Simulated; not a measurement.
# GaSb2Te2: one candidate of a structure search

Aim: relax a trial structure of GaSb2Te2 and see where it ends.

Computed with an electronic-structure code (DFT PBE, scalar-relativistic, plane waves, PAW, unless a step's input says otherwise).

2 further runs of the same task are left out: 1 that didn't finish, 1 set aside as unsound or not needed.

## (1) The starting structure

It takes space group P6/mmm (No. 191, hexagonal). Conventional cell: a = 4.956 Å, b = 4.956 Å, c = 7.211 Å, α = 90.00°, β = 90.00°, γ = 120.00°. Ga (site symmetry 6/mmm) has 2 Sb at 2.36 Å and 6 Te at 2.86 Å in its first shell of neighbours. Sb (site symmetry 6mm) has 1 Ga at 2.36 Å and 1 Sb at 2.49 Å in its first shell of neighbours. Around Te (site symmetry -6m2) lie 3 Te at 2.86 Å and 3 Ga at 2.86 Å.

Structure file:

```cif
data_structure
_symmetry_space_group_name_H-M 'P 1'
_symmetry_Int_Tables_number 1
_cell_length_a 4.9561
_cell_length_b 4.9561
_cell_length_c 7.2107
_cell_angle_alpha 90.000
_cell_angle_beta 90.000
_cell_angle_gamma 120.000
_cell_volume 153.39
loop_
_atom_site_label
_atom_site_type_symbol
_atom_site_fract_x
_atom_site_fract_y
_atom_site_fract_z
_atom_site_occupancy
Ga1 Ga 0.00000 0.00000 0.50000 1
Sb1 Sb 0.00000 0.00000 0.17254 1
Sb2 Sb 0.00000 0.00000 0.82746 1
Te1 Te 0.33333 0.66667 0.50000 1
Te2 Te 0.66667 0.33333 0.50000 1
```

The cell is invented: random cell by space group and Wyckoff sites (P6/mmm, No. 191). Its size is a rough estimate.

## (2) Probe: one point on a coarse mesh

input.yaml reads:

```yaml
crystal:
  lattice:
    - [4.95609113, 0.0, 0.0]
    - [-2.47804557, 4.29210082, 0.0]
    - [0.0, 0.0, 7.21067485]
  atoms:
    - { symbol: Ga, position: [0.0, 0.0, 0.5] }
    - { symbol: Sb, position: [0.0, 0.0, 0.17253714] }
    - { symbol: Sb, position: [0.0, 0.0, 0.82746286] }
    - { symbol: Te, position: [0.33333333, 0.66666667, 0.5] }
    - { symbol: Te, position: [0.66666667, 0.33333333, 0.5] }
basis:
  ecutwfc: 420
kpoints:
  mp_grid: { grid: [6, 6, 4] }
hamiltonian:
  xc: pbe
scf:
  occupations: { method: gaussian, width: 0.1 }
  lower_state_search: "off"
output:
  forces: true
  stress: true
  eigenvalues: true
```

Run with:

```
$ dft run input.yaml --threads 1 --pin off --max-ram 2560MiB --backend cpu --events-out ev --progress --plain --runs-dir out
```

The program printed, cut to the lines that bear on the results:

```text
Warning: RAYON_NUM_THREADS=1 ignored (pool sized by the plan → 1); use --threads N
[...]
Pseudopotentials: kind: paw
Pseudopotential: Ga, paw, valence charge 13, recommended cutoff 420 eV (normal), Ga.paw
Pseudopotential: Sb, paw, valence charge 15, recommended cutoff 420 eV (normal), Sb.paw
Pseudopotential: Te, paw, valence charge 16, recommended cutoff 420 eV (normal), Te.paw
Functional definition: PBE
[...]
Crystal: 5 atoms, lattice volume = 153.386 Å³
Basis set: ecut = 420 eV, 2995 PW (Γ), exchange–correlation on 72×72×100 points (8 copies of the dense FFT grid, shifted against one another)
Bands: 45, of which v1, the nominal top of the filled ones, is band 38 counted from 1 (37 counted from 0)
Symmetry: 24 space group operations
Space group: P6/mmm (ITA 191), of the structure as read, at distance tolerance 5.4e-5 Å
k-points: 21 of 144
[...]
SCF iter   1: F=—  HF=-30706.956502 eV  |F-HF|=—  |Δ(HF+E_count)|=         —  Δρ=3.69e-3  dr2=5.29e-2  ethr=1.77e-3  ⟨swp⟩=9.0  Hψ=4288  notcnv=0
[...]
SCF iter   8: F=-30706.948561 eV  HF=-30706.948561 eV  |F-HF|=8.08e-10  |Δ(HF+E_count)|=   2.39e-8  Δρ=1.10e-6  dr2=2.97e-9  ethr=1.33e-10  ⟨swp⟩=10.7  Hψ=3707  notcnv=0
[...]
SCF converged after 8 iterations
Free energy (F): -30706.948561 eV
[...]
E sigma→0 (E₀):  -30706.939196 eV
Entropy (-TS):   -0.018731 eV (-3.746 meV/atom)
Fermi energy:    8.481801 eV
[...]
--- Forces (eV/Å), atoms counted from 1 ---
  atom   1  Ga     0.00000000     0.00000000     0.00000000
  atom   2  Sb     0.00000000     0.00000000    -2.12397090
  atom   3  Sb     0.00000000     0.00000000     2.12397090
  atom   4  Te     0.00000000    -0.00000000     0.00000000
  atom   5  Te    -0.00000000     0.00000000    -0.00000000
[...]
--- Stress (GPa, compression-positive) ---
       12.818500       0.000000       0.000000
        0.000000      12.818500       0.000000
        0.000000       0.000000      22.409343
  P = ⅓ Tr σ = 16.0154 GPa (160.154 kbar)
--- Band table (eV; the first three rows and the last of 21) ---
[...]
```

It took 17 s on 1 thread of Intel Xeon at 2.50GHz (Skylake/Cascade Lake), shared host; peak memory 0.5 GiB.

From the probe: pressure 16.0 GPa, largest force 2.12 eV/Å, gap on this mesh none (metal). A guess like this is first relaxed loosely on the coarse mesh.

## (3) Coarse relaxation

input.yaml, as its differences from that of step 2:

```diff
@@ -24 +24,6 @@
   eigenvalues: true
+relax:
+  adjacent_minimum: "off"
+  f_tol: 0.04
+  max_steps: 70
+  cell: { stress_tol: 0.4 }
```

Run with:

```
$ dft run input.yaml --threads 1 --pin off --max-ram 2560MiB --backend cpu --events-out ev --progress --plain --runs-dir out
```

The program printed:

```text
Warning: RAYON_NUM_THREADS=1 ignored (pool sized by the plan → 1); use --threads N
Engine: dft, x86_64-unknown-linux-gnu
[... 5 set-up lines as earlier in the session ...]
  parameter kappa = 0.804
  parameter beta = 0.06672455060314922
  exchange = pbe_x(kappa = kappa, mu = beta*pi^2/3)
  correlation = pbe_c(beta = beta)
Crystal: 5 atoms, lattice volume = 153.386 Å³
Basis set: ecut = 420 eV, 2995 PW (Γ), exchange–correlation on 72×72×100 points (8 copies of the dense FFT grid, shifted against one another)
Bands: 45, of which v1, the nominal top of the filled ones, is band 38 counted from 1 (37 counted from 0)
[... 2 set-up lines as earlier in the session ...]
k-points: 21 of 144
Non-local potential: Ga, projectors of the file, l = 0: 2, l = 1: 2, l = 2: 3, l = 3: 1
Non-local potential: Sb, projectors of the file, l = 0: 2, l = 1: 2, l = 2: 2, l = 3: 2
Non-local potential: Te, projectors of the file, l = 0: 2, l = 1: 2, l = 2: 2, l = 3: 2
PAW form: soft (Blöchl's): semilocal exchange-correlation on the pseudo side does not see the compensation charge
PAW one-centre angular grid: Ga, 590 points (default); XC on 64 Gauss nodes
PAW one-centre angular grid: Sb, 590 points (default); XC on 64 Gauss nodes
PAW one-centre angular grid: Te, 590 points (default); XC on 64 Gauss nodes
Initial density: superposition of atomic densities (neutral atoms: chi_scale 0, normalization atom), corrected by the library's trained network
Initial wavefunctions: pseudopotential atomic-orbital guess
Functional: x = pbe(κ = 0.804, μ = 0.2195149727645171), c = pbe(β = 0.06672455060314922)
SCF iter   1: F=—  HF=-30706.956502 eV  |F-HF|=—  |Δ(HF+E_count)|=         —  Δρ=3.69e-3  dr2=5.29e-2  ethr=1.77e-3  ⟨swp⟩=9.0  Hψ=4288  notcnv=0
preconditioner: auto → LDOS  [metal: Δε(μ)=0.047 eV  Ē_g=11.425 eV  σ=0.100 eV  W_gap=0.25  n_scr=34 (ndim 8)  ℏωp=17.7 eV  f_vac=0.146  D(μ)=3.41/eV (n_scr^D=22)  β→1.0]
SCF iter   2: F=—  HF=-30706.950547 eV  |F-HF|=—  |Δ(HF+E_count)|=   5.95e-3  Δρ=2.04e-3  dr2=7.11e-3  ethr=7.06e-5  ⟨swp⟩=3.0  Hψ=2144  notcnv=0  defer=42
SCF iter   3: F=—  HF=-30706.949357 eV  |F-HF|=—  |Δ(HF+E_count)|=   1.19e-3  Δρ=9.36e-4  dr2=2.16e-3  ethr=9.48e-6  ⟨swp⟩=2.1  Hψ=1665  notcnv=0  defer=42
SCF iter   4: F=—  HF=-30706.948638 eV  |F-HF|=—  |Δ(HF+E_count)|=   7.19e-4  Δρ=2.66e-4  dr2=2.27e-4  ethr=2.88e-6  ⟨swp⟩=2.0  Hψ=1467  notcnv=0  defer=42
SCF iter   5: F=—  HF=-30706.948584 eV  |F-HF|=—  |Δ(HF+E_count)|=   5.36e-5  Δρ=1.08e-4  dr2=2.23e-5  ethr=3.03e-7  ⟨swp⟩=2.0  Hψ=1472  notcnv=0  defer=42
SCF iter   6: F=—  HF=-30706.948561 eV  |F-HF|=—  |Δ(HF+E_count)|=   2.29e-5  Δρ=2.92e-5  dr2=1.85e-6  ethr=2.97e-8  ⟨swp⟩=2.0  Hψ=1254  notcnv=0  defer=42
SCF iter   7: F=—  HF=-30706.948561 eV  |F-HF|=—  |Δ(HF+E_count)|=   2.24e-7  Δρ=7.23e-6  dr2=1.76e-7  ethr=2.46e-9  ⟨swp⟩=2.0  Hψ=1472  notcnv=0  defer=42
SCF iter   8: F=-30706.948561 eV  HF=-30706.948561 eV  |F-HF|=8.29e-10  |Δ(HF+E_count)|=   2.39e-8  Δρ=1.10e-6  dr2=2.98e-9  ethr=1.33e-10  ⟨swp⟩=10.8  Hψ=3710  notcnv=0
SCF 1 converged in 8 iterations: F = -30706.948561 eV  dr2 = 2.98e-9
relax step   1: F+E_penalty+E_count = -30706.94856119 eV  Δ(F+E_penalty+E_count) = +0.000e0 eV  max|allowed force component| = 2.124e0 eV/Å  Δτ_max = 0.0000 Å  P = +16.015 GPa  Ω = 153.386 Å³  (8 SCF iters, dr2 threshold 1.00e-7 eV, accepted)
Crystal: 5 atoms, lattice volume = 173.941 Å³
Basis set: ecut = 420 eV, 3427 PW (Γ), exchange–correlation on 72×72×100 points (8 copies of the dense FFT grid, shifted against one another)
Initial density: handed on by an earlier stage of this run
Initial wavefunctions: those handed on with the density
iter 1 solved again at ethr=1.13e-4 eV; its pass at ethr=3.10e-3 eV (dr2=8.48e-2 eV) is discarded
SCF iter   1: F=—  HF=-30708.531481 eV  |F-HF|=—  |Δ(HF+E_count)|=         —  Δρ=4.72e-3  dr2=8.44e-2  ethr=1.13e-4  ⟨swp⟩=1.1  Hψ=5403  notcnv=0
preconditioner: auto → LDOS  [metal: Δε(μ)=0.074 eV  Ē_g=10.952 eV  σ=0.100 eV  W_gap=0.40  n_scr=34 (ndim 8)  ℏωp=16.7 eV  f_vac=0.177  D(μ)=2.28/eV (n_scr^D=8)  β→1.0]
SCF iter   2: F=—  HF=-30708.510957 eV  |F-HF|=—  |Δ(HF+E_count)|=   2.05e-2  Δρ=1.89e-3  dr2=8.24e-3  ethr=1.13e-4  ⟨swp⟩=2.1  Hψ=1670  notcnv=0
SCF iter   3: F=—  HF=-30708.509524 eV  |F-HF|=—  |Δ(HF+E_count)|=   1.43e-3  Δρ=1.06e-3  dr2=3.19e-3  ethr=1.10e-5  ⟨swp⟩=2.0  Hψ=1573  notcnv=0
SCF iter   4: F=—  HF=-30708.508545 eV  |F-HF|=—  |Δ(HF+E_count)|=   9.79e-4  Δρ=2.10e-4  dr2=1.64e-4  ethr=4.26e-6  ⟨swp⟩=2.0  Hψ=1529  notcnv=0
SCF iter   5: F=—  HF=-30708.508499 eV  |F-HF|=—  |Δ(HF+E_count)|=   4.57e-5  Δρ=8.45e-5  dr2=8.80e-6  ethr=2.18e-7  ⟨swp⟩=2.0  Hψ=1500  notcnv=0
SCF iter   6: F=—  HF=-30708.508496 eV  |F-HF|=—  |Δ(HF+E_count)|=   3.12e-6  Δρ=2.14e-5  dr2=1.58e-6  ethr=1.17e-8  ⟨swp⟩=3.1  Hψ=1375  notcnv=0
SCF iter   7: F=-30708.508496 eV  HF=-30708.508496 eV  |F-HF|=5.08e-8  |Δ(HF+E_count)|=   3.02e-7  Δρ=5.61e-6  dr2=1.16e-7  ethr=6.67e-10  ⟨swp⟩=8.6  Hψ=4262  notcnv=0
SCF 2 converged in 7 iterations: F = -30708.508496 eV  dr2 = 1.16e-7
relax step   2: F+E_penalty+E_count = -30708.50849571 eV  Δ(F+E_penalty+E_count) = -1.560e0 eV  max|allowed force component| = 5.526e-1 eV/Å  Δτ_max = 0.0529 Å  P = +6.719 GPa  Ω = 173.941 Å³  energy of the carried Pulay correction = -4.368e-3 eV  (7 SCF iters, dr2 threshold 5.00e-7 eV, accepted)
Crystal: 5 atoms, lattice volume = 192.406 Å³
Basis set: ecut = 420 eV, 3765 PW (Γ), exchange–correlation on 72×72×100 points (8 copies of the dense FFT grid, shifted against one another)
iter 1 solved again at ethr=4.23e-5 eV; its pass at ethr=3.10e-3 eV (dr2=3.17e-2 eV) is discarded
SCF iter   1: F=—  HF=-30709.039035 eV  |F-HF|=—  |Δ(HF+E_count)|=         —  Δρ=2.58e-3  dr2=3.22e-2  ethr=4.23e-5  ⟨swp⟩=1.9  Hψ=5317  notcnv=0
preconditioner: auto → LDOS  [metal: Δε(μ)=0.036 eV  Ē_g=10.590 eV  σ=0.100 eV  W_gap=0.20  n_scr=34 (ndim 8)  ℏωp=15.8 eV  f_vac=0.198  D(μ)=4.41/eV (n_scr^D=22)  β→1.0]
SCF iter   2: F=—  HF=-30709.031504 eV  |F-HF|=—  |Δ(HF+E_count)|=   7.53e-3  Δρ=9.07e-4  dr2=2.22e-3  ethr=4.23e-5  ⟨swp⟩=2.0  Hψ=1176  notcnv=0
SCF iter   3: F=—  HF=-30709.031382 eV  |F-HF|=—  |Δ(HF+E_count)|=   1.21e-4  Δρ=3.28e-4  dr2=5.08e-4  ethr=2.95e-6  ⟨swp⟩=2.0  Hψ=1340  notcnv=0
SCF iter   4: F=—  HF=-30709.031287 eV  |F-HF|=—  |Δ(HF+E_count)|=   9.51e-5  Δρ=2.21e-4  dr2=6.09e-5  ethr=6.78e-7  ⟨swp⟩=2.0  Hψ=1551  notcnv=0
SCF iter   5: F=—  HF=-30709.031278 eV  |F-HF|=—  |Δ(HF+E_count)|=   8.58e-6  Δρ=4.90e-5  dr2=7.37e-6  ethr=8.12e-8  ⟨swp⟩=3.0  Hψ=1712  notcnv=0
SCF iter   6: F=—  HF=-30709.031275 eV  |F-HF|=—  |Δ(HF+E_count)|=   3.31e-6  Δρ=1.58e-5  dr2=9.51e-7  ethr=9.83e-9  ⟨swp⟩=2.0  Hψ=1533  notcnv=0
SCF iter   7: F=-30709.031275 eV  HF=-30709.031275 eV  |F-HF|=6.28e-8  |Δ(HF+E_count)|=   9.56e-8  Δρ=5.26e-6  dr2=8.03e-8  ethr=6.67e-10  ⟨swp⟩=7.4  Hψ=4171  notcnv=0
SCF 3 converged in 7 iterations: F = -30709.031275 eV  dr2 = 8.03e-8
relax step   3: F+E_penalty+E_count = -30709.03127501 eV  Δ(F+E_penalty+E_count) = -5.228e-1 eV  max|allowed force component| = 8.405e-1 eV/Å  Δτ_max = 0.0155 Å  P = +2.020 GPa  Ω = 192.406 Å³  energy of the carried Pulay correction = -7.854e-3 eV  (7 SCF iters, dr2 threshold 5.00e-7 eV, accepted)
[... 12 lines left out ...]
relax step   4: F+E_penalty+E_count = -30709.16723402 eV  Δ(F+E_penalty+E_count) = -1.360e-1 eV  max|allowed force component| = 2.968e-1 eV/Å  Δτ_max = 0.0391 Å  P = +0.499 GPa  Ω = 203.542 Å³  energy of the carried Pulay correction = -9.784e-3 eV  (7 SCF iters, dr2 threshold 5.00e-7 eV, accepted)
[... 12 lines left out ...]
relax step   5: F+E_penalty+E_count = -30709.20167486 eV  Δ(F+E_penalty+E_count) = -3.444e-2 eV  max|allowed force component| = 1.319e-1 eV/Å  Δτ_max = 0.0339 Å  P = -0.090 GPa  Ω = 208.838 Å³  energy of the carried Pulay correction = -1.066e-2 eV  (7 SCF iters, dr2 threshold 5.00e-7 eV, accepted)
[... 11 lines left out ...]
relax step   6: F+E_penalty+E_count = -30709.20491187 eV  Δ(F+E_penalty+E_count) = -3.237e-3 eV  max|allowed force component| = 2.148e-2 eV/Å  Δτ_max = 0.0135 Å  P = +0.044 GPa  Ω = 208.739 Å³  energy of the carried Pulay correction = -1.064e-2 eV  (6 SCF iters, dr2 threshold 5.00e-7 eV, accepted)
[... 13 lines left out ...]
relax step   7: F+E_penalty+E_count = -30709.24955644 eV  Δ(F+E_penalty+E_count) = -4.464e-2 eV  max|allowed force component| = 1.845e-2 eV/Å  Δτ_max = 0.0000 Å  P = +0.499 GPa  Ω = 208.739 Å³  stress off target by 9.41e-1 GPa  SCF on the basis re-selected at this cell (its energy is not comparable with the rows above)  (8 SCF iters)
[... 12 lines left out ...]
relax step   8: F+E_penalty+E_count = -30709.26516361 eV  Δ(F+E_penalty+E_count) = -1.561e-2 eV  max|allowed force component| = 1.124e-2 eV/Å  Δτ_max = 0.0202 Å  P = +0.097 GPa  Ω = 214.268 Å³  energy of the carried Pulay correction = -7.354e-4 eV  (6 SCF iters, dr2 threshold 5.00e-7 eV, accepted)
Basis set: ecut = 420 eV, 4127 PW (Γ), exchange–correlation on 80×80×120 points (8 copies of the dense FFT grid, shifted against one another)
iter 1 solved again at ethr=2.17e-7 eV; its pass at ethr=3.10e-3 eV (dr2=1.63e-4 eV) is discarded
SCF iter   1: F=—  HF=-30709.257841 eV  |F-HF|=—  |Δ(HF+E_count)|=         —  Δρ=2.28e-4  dr2=5.61e-6  ethr=2.17e-7  ⟨swp⟩=3.7  Hψ=6281  notcnv=0
preconditioner: auto → LDOS  [metal: Δε(μ)=0.022 eV  Ē_g=10.318 eV  σ=0.100 eV  W_gap=0.12  n_scr=36 (ndim 8)  ℏωp=15.0 eV  f_vac=0.215  D(μ)=4.97/eV (n_scr^D=34)  β→1.0]
SCF iter   2: F=—  HF=-30709.265820 eV  |F-HF|=—  |Δ(HF+E_count)|=   7.98e-3  Δρ=2.36e-5  dr2=3.24e-6  ethr=7.49e-9  ⟨swp⟩=3.1  Hψ=1553  notcnv=0
SCF iter   3: F=—  HF=-30709.265790 eV  |F-HF|=—  |Δ(HF+E_count)|=   3.00e-5  Δρ=1.63e-5  dr2=4.97e-7  ethr=4.32e-9  ⟨swp⟩=2.0  Hψ=1313  notcnv=0
SCF iter   4: F=—  HF=-30709.265819 eV  |F-HF|=—  |Δ(HF+E_count)|=   2.90e-5  Δρ=8.68e-6  dr2=1.15e-7  ethr=6.62e-10  ⟨swp⟩=2.0  Hψ=1318  notcnv=0
SCF iter   5: F=—  HF=-30709.265820 eV  |F-HF|=—  |Δ(HF+E_count)|=   1.14e-6  Δρ=1.83e-6  dr2=7.67e-9  ethr=1.54e-10  ⟨swp⟩=2.0  Hψ=1318  notcnv=0
SCF iter   6: F=-30709.265821 eV  HF=-30709.265821 eV  |F-HF|=2.07e-10  |Δ(HF+E_count)|=   1.48e-7  Δρ=3.66e-7  dr2=5.76e-10  ethr=4.27e-12  ⟨swp⟩=7.5  Hψ=3706  notcnv=0
SCF 9 converged in 6 iterations: F = -30709.265821 eV  dr2 = 5.76e-10
relax step   9: F+E_penalty+E_count = -30709.26582050 eV  Δ(F+E_penalty+E_count) = -6.569e-4 eV  max|allowed force component| = 1.118e-2 eV/Å  Δτ_max = 0.0000 Å  P = +0.093 GPa  Ω = 214.268 Å³  stress off target by 1.80e-1 GPa  SCF on the basis re-selected at this cell (its energy is not comparable with the rows above)  (6 SCF iters)
basis re-selected at this cell: Δ(F+E_penalty+E_count) = -6.569e-4 eV, ΔP = -0.004 GPa vs the last step (what re-selecting the basis moved, of the pressure what is left beyond the Pulay correction that the steps carried, after the strain that the cell walked since its last selection, with what the two solves' SCF thresholds leave and, on support functions, any second-order correction that the steps lacked; it is no measure of the basis error at this ecutwfc). The dense FFT grid was sized anew with the basis: this SCF ran on 40×40×60 points, the steps before it on 36×36×60, so part of this shift can come from that change (see relax.cell in the input reference). This SCF's stress stands 1.80e-1 GPa from its target on what of the cell is left free (relax.cell.stress_tol is 4.00e-1 GPa) and its largest allowed force component is 1.12e-2 eV/Å (relax.f_tol is 4.00e-2 eV/Å): within both
SCF converged after 6 iterations
Free energy (F): -30709.265821 eV
Harris-Foulkes:  -30709.265821 eV  (|F-HF|=2.07e-10)
Internal energy: -30709.240953 eV  (E = F + TS)
E sigma→0 (E₀):  -30709.253387 eV
Entropy (-TS):   -0.024868 eV (-4.974 meV/atom)
Fermi energy:    4.669471 eV
--- Per-component energies (eV) ---
  E_band       = -1232.147549
  E_kinetic    = 884.265621
  E_local      = -11038.285751  (includes V_loc(G=0)·N_el)
  E_nonlocal   = 525.035323
  E_hartree    = 5500.738474
  E_xc         = -590.659209
  E_vxc        = -452.849602  (∫ρ·V_xc dr)
  E_paw        = -20459.256801  (= ΣΔE_a)
  E_vpaw       = -2151.789795  (= ΣTr[D̂ρ^β])
  E_aug_tail   = -0.000459  (compensation charges beyond the density's cutoff)
  E_ewald      = -5531.078151
  E_smearing   = -0.024868  (= −TS)
  E_closure    = 0.000000  (closes the sum)
  Σ components = -30709.265821   (vs F -30709.265821, Δ=0.00e0)
--- Forces (eV/Å), atoms counted from 1 ---
  atom   1  Ga     0.00000000     0.00000000     0.00000000
  atom   2  Sb    -0.00000000    -0.00000000    -0.01117800
  atom   3  Sb     0.00000000     0.00000000     0.01117800
  atom   4  Te    -0.00000000     0.00000000     0.00000000
  atom   5  Te     0.00000000    -0.00000000    -0.00000000
  max |Σ_I F_I| component: 5.20e-18 eV/Å
--- Stress (GPa, compression-positive) ---
        0.048915      -0.000000       0.000000
       -0.000000       0.048915       0.000000
        0.000000       0.000000       0.180437
  P = ⅓ Tr σ = 0.0928 GPa (0.928 kbar)
--- Band table (eV; the first three rows and the last of 21) ---
  k-point 0: bands = ["-32.4434", "-32.4434", "-32.4147", "-32.4147", "-32.2171", "-32.2171", "-32.2020", "-32.2020", "-32.1576", "-32.1230", "-24.3476", "-24.1326", "-24.1326", "-24.0810", "-24.0810", "-24.0605", "-24.0605", "-23.9488", "-23.9488", "-23.8341", "-10.2814", "-10.2323", "-10.2323", "-10.2272", "-10.2272", "-7.9302", "-5.3765", "-4.3514", "-2.7209", "-0.1647", "0.8678", "0.8678", "2.0483", "2.3386", "2.3386", "4.0048", "4.1011", "4.1011", "4.9160", "5.8309", "5.8309", "6.4126", "8.2551", "10.4085", "10.4085"]
  k-point 1: bands = ["-32.4434", "-32.4434", "-32.4147", "-32.4147", "-32.2171", "-32.2171", "-32.2020", "-32.2020", "-32.1576", "-32.1230", "-24.3475", "-24.1326", "-24.1326", "-24.0810", "-24.0810", "-24.0605", "-24.0605", "-23.9488", "-23.9488", "-23.8342", "-10.2813", "-10.2323", "-10.2323", "-10.2272", "-10.2272", "-7.9260", "-5.4066", "-4.3514", "-2.6917", "0.0989", "0.8679", "0.8679", "1.6875", "2.3798", "2.3798", "3.6032", "3.9283", "3.9283", "4.9140", "6.0723", "6.0723", "7.3425", "8.6704", "10.1573", "10.1573"]
  k-point 2: bands = ["-32.4434", "-32.4434", "-32.4147", "-32.4147", "-32.2171", "-32.2171", "-32.2020", "-32.2020", "-32.1576", "-32.1230", "-24.3474", "-24.1326", "-24.1326", "-24.0810", "-24.0810", "-24.0605", "-24.0605", "-23.9488", "-23.9488", "-23.8344", "-10.2813", "-10.2323", "-10.2323", "-10.2272", "-10.2272", "-7.9219", "-5.4359", "-4.3513", "-2.6645", "0.7222", "0.8680", "0.8680", "0.9365", "2.4262", "2.4262", "3.3841", "3.7742", "3.7742", "4.9120", "6.3021", "6.3021", "8.3684", "9.3135", "10.0117", "10.0117"]
  k-point 20: bands = ["-32.4605", "-32.4303", "-32.4303", "-32.3974", "-32.2185", "-32.2096", "-32.2096", "-32.2006", "-32.1390", "-32.1390", "-24.3473", "-24.1326", "-24.1326", "-24.0809", "-24.0809", "-24.0604", "-24.0604", "-23.9488", "-23.9488", "-23.8343", "-10.2660", "-10.2343", "-10.2343", "-10.2278", "-10.2278", "-6.4662", "-6.4662", "-5.3514", "-3.4293", "-1.1419", "1.6548", "2.4453", "2.4453", "2.6369", "2.6369", "3.0391", "3.9987", "3.9987", "5.4908", "5.4908", "7.1415", "8.9984", "9.4787", "9.4787", "10.0725"]
--- Relaxed structure (7 steps of the walk, 7 accepted, 2 SCFs on fresh bases) ---
  F+E_penalty+E_count = -30709.26582050 eV   max|allowed force component| = 1.118e-2 eV/Å   (the final SCF, on the basis selected at the relaxed cell)
  cell:  # Å, volume = 214.2678 Å³
    - [5.394012007666465, 3.141825012867918e-9, 4.4578427197066034e-34]
    - [-2.6970060065541324, 4.671351425386548, 1.4242993440019053e-33]
    - [-1.4268688293164243e-33, 1.3836303799431992e-33, 8.503592563655822]
  atoms:
    - { symbol: Ga, position: [-1.342424237401489e-34, 1.641548978753503e-34, 0.49999999999999994] }
    - { symbol: Sb, position: [9.243938033127245e-34, -2.541783417820782e-34, 0.14826782607106334] }
    - { symbol: Sb, position: [1.9723588187364204e-33, 4.039369652618585e-34, 0.8517321739289366] }
    - { symbol: Te, position: [0.33333333333333337, 0.6666666666666667, 0.49999999999999994] }
    - { symbol: Te, position: [0.6666666666666667, 0.33333333333333337, 0.49999999999999994] }
```

It took 3.2 min on 1 thread of Intel Xeon at 2.50GHz (Skylake/Cascade Lake), shared host; peak memory 0.59 GiB.

Relaxation path:

```csv
step,energy from step 1 (eV/cell),largest force component (eV/Å),pressure (GPa),volume (Å³)
1,0.0000,2.1240,16.02,153.39
2,-1.5599,0.5526,6.72,173.94
3,-2.0827,0.8405,2.02,192.41
4,-2.2187,0.2968,0.50,203.54
5,-2.2531,0.1319,-0.09,208.84
6,-2.2564,0.0215,0.04,208.74
7,-2.3010,0.0185,0.50,208.74
8,-2.3166,0.0112,0.10,214.27
9,-2.3173,0.0112,0.09,214.27
```

Step 1 is the start. Steps 7, 9 each repeat the geometry before them on a plane-wave basis chosen anew, so the energy can jump there without any move.

|  | before | after | change |
| --- | --- | --- | --- |
| a (Å) | 4.956 | 5.394 | +8.8 % |
| b (Å) | 4.956 | 5.394 | +8.8 % |
| c (Å) | 7.211 | 8.504 | +17.9 % |
| volume (Å³/atom) | 30.68 | 42.85 | +39.7 % |
| shortest distance (Å) | 2.361 | 2.522 | +6.8 % |
| space group (0.01 Å) | P6/mmm | P6/mmm | same |

The run keeps the 24 symmetry operations of the start, so it could not have lowered the symmetry.

[end of part 1 of 2]
